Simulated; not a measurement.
**Hydrogen-ended nanocrystal of C, C35H36**

Wanted: relaxed bonds and frontier levels (PBEsol, HSE06 and PBE0).

Method: density functional theory, PAW datasets, plane waves.

### Step 1. The system as built

71 atoms (35 C, 36 H); a = 19.200 Å, b = 19.200 Å, c = 19.200 Å, α = 90.00°, β = 90.00°, γ = 90.00°. All atoms were shaken off their sites by about 0.02 Å along each axis.

The runs, in order: (2) PBEsol relaxation at the Γ point alone, on 7 threads of Arm Neoverse-V2; (3) HSE06 single point at the Γ point alone, on 7 threads of Arm Neoverse-V2; (4) PBE0 single point at the Γ point alone, on 7 threads of Arm Neoverse-V2.

### Step 2. PBEsol relaxation in the fixed cell

in.yaml reads:

```yaml
crystal:
  lattice:
    - [19.200000, 0.000000, 0.000000]
    - [0.000000, 19.200000, 0.000000]
    - [0.000000, 0.000000, 19.200000]
  atoms:
    - { symbol: C, position: [0.314276, 0.497931, 0.500305] }
    - { symbol: C, position: [0.499813, 0.316446, 0.499107] }
    - { symbol: C, position: [0.500756, 0.501007, 0.315021] }
    - { symbol: C, position: [0.499655, 0.500709, 0.500449] }
    - { symbol: C, position: [0.498731, 0.499103, 0.685989] }
    - { symbol: C, position: [0.500014, 0.685723, 0.500185] }
    - { symbol: C, position: [0.686337, 0.499806, 0.500551] }
    - { symbol: C, position: [0.360987, 0.546936, 0.545785] }
    - { symbol: C, position: [0.548633, 0.361280, 0.548579] }
    - { symbol: C, position: [0.543749, 0.547640, 0.361877] }
    - { symbol: C, position: [0.546795, 0.544955, 0.544977] }
    - { symbol: C, position: [0.407693, 0.408212, 0.500756] }
    - { symbol: C, position: [0.407703, 0.592232, 0.499256] }
    - { symbol: C, position: [0.591728, 0.407034, 0.499126] }
    - { symbol: C, position: [0.592195, 0.593187, 0.499636] }
    - { symbol: C, position: [0.452114, 0.453910, 0.359845] }
    - { symbol: C, position: [0.452957, 0.454462, 0.547834] }
    - { symbol: C, position: [0.453428, 0.639827, 0.546896] }
    - { symbol: C, position: [0.639351, 0.451362, 0.546915] }
    - { symbol: C, position: [0.407976, 0.501568, 0.406067] }
    - { symbol: C, position: [0.409916, 0.501328, 0.592347] }
    - { symbol: C, position: [0.591518, 0.499997, 0.405786] }
    - { symbol: C, position: [0.592653, 0.502242, 0.590964] }
    - { symbol: C, position: [0.454152, 0.361877, 0.454377] }
    - { symbol: C, position: [0.454454, 0.545382, 0.452938] }
    - { symbol: C, position: [0.453113, 0.548246, 0.639776] }
    - { symbol: C, position: [0.640309, 0.544911, 0.455776] }
    - { symbol: C, position: [0.498351, 0.407526, 0.406748] }
    - { symbol: C, position: [0.500776, 0.405137, 0.592441] }
    - { symbol: C, position: [0.499499, 0.591302, 0.407761] }
    - { symbol: C, position: [0.502158, 0.589526, 0.593352] }
    - { symbol: C, position: [0.361045, 0.453473, 0.454361] }
    - { symbol: C, position: [0.545394, 0.454767, 0.456158] }
    - { symbol: C, position: [0.545539, 0.453459, 0.636392] }
    - { symbol: C, position: [0.544932, 0.637829, 0.454675] }
    - { symbol: H, position: [0.281349, 0.466186, 0.533007] }
    - { symbol: H, position: [0.282093, 0.534390, 0.465103] }
    - { symbol: H, position: [0.465104, 0.280044, 0.534803] }
    - { symbol: H, position: [0.533894, 0.280859, 0.465229] }
    - { symbol: H, position: [0.462772, 0.535396, 0.280977] }
    - { symbol: H, position: [0.535115, 0.465431, 0.280821] }
    - { symbol: H, position: [0.534096, 0.533259, 0.721291] }
    - { symbol: H, position: [0.465445, 0.466101, 0.719697] }
    - { symbol: H, position: [0.533880, 0.720166, 0.534809] }
    - { symbol: H, position: [0.465124, 0.717962, 0.464781] }
    - { symbol: H, position: [0.717363, 0.531424, 0.533909] }
    - { symbol: H, position: [0.720411, 0.465938, 0.466388] }
    - { symbol: H, position: [0.327936, 0.581006, 0.581157] }
    - { symbol: H, position: [0.580745, 0.326502, 0.580902] }
    - { symbol: H, position: [0.580437, 0.581791, 0.325999] }
    - { symbol: H, position: [0.372684, 0.371535, 0.536149] }
    - { symbol: H, position: [0.372146, 0.627066, 0.464840] }
    - { symbol: H, position: [0.626625, 0.373044, 0.465842] }
    - { symbol: H, position: [0.627388, 0.626614, 0.534070] }
    - { symbol: H, position: [0.418831, 0.418681, 0.326155] }
    - { symbol: H, position: [0.418245, 0.672780, 0.581656] }
    - { symbol: H, position: [0.673993, 0.422532, 0.579814] }
    - { symbol: H, position: [0.371837, 0.533563, 0.374324] }
    - { symbol: H, position: [0.373408, 0.462288, 0.624565] }
    - { symbol: H, position: [0.626145, 0.466920, 0.372488] }
    - { symbol: H, position: [0.624799, 0.533138, 0.626042] }
    - { symbol: H, position: [0.419377, 0.326075, 0.418220] }
    - { symbol: H, position: [0.419638, 0.579736, 0.669654] }
    - { symbol: H, position: [0.672407, 0.581142, 0.420046] }
    - { symbol: H, position: [0.534856, 0.372658, 0.371592] }
    - { symbol: H, position: [0.465072, 0.373222, 0.625221] }
    - { symbol: H, position: [0.465140, 0.626760, 0.373150] }
    - { symbol: H, position: [0.534995, 0.625483, 0.627879] }
    - { symbol: H, position: [0.326884, 0.420068, 0.417265] }
    - { symbol: H, position: [0.579477, 0.418810, 0.673794] }
    - { symbol: H, position: [0.579295, 0.672218, 0.417130] }
kpoints:
  mp_grid: { grid: [1, 1, 1] }
hamiltonian:
  xc: pbesol
scf:
  occupations: { method: fermi_dirac, width: 0.01 }
relax:
  f_tol: 0.03
  max_steps: 80
  escape_saddle: false
  adjacent_minimum: "off"
output:
  forces: true
  eigenvalues: true
  populations: true
```

Further steps of the session: HSE06 on the final geometry; Single point with PBE0.

Before running it: what results should come out? Wanted: for each run, top filled to lowest empty.

The runs gave:

| level | time | top filled to lowest empty (eV) |
| --- | --- | --- |
| PBEsol, relaxation | 97 s (7 CPU threads) | 4.65 |
| HSE06 | 8.8 min (7 CPU threads) | 5.60 |
| PBE0 | 8.5 min (7 CPU threads) | 6.23 |

```
     quantity                             value
   relaxation  5 recorded steps, 2.54 eV gained
largest shift                      0.10 Å (H40)
   mean bonds            C–C 1.533, C–H 1.108 Å
```

**In words.** Relaxation gains 2.54 eV, with shifts up to 0.10 Å (H40). At the same k points, PBEsol gives a spacing 0.96 eV smaller than the 5.60 eV of HSE06.
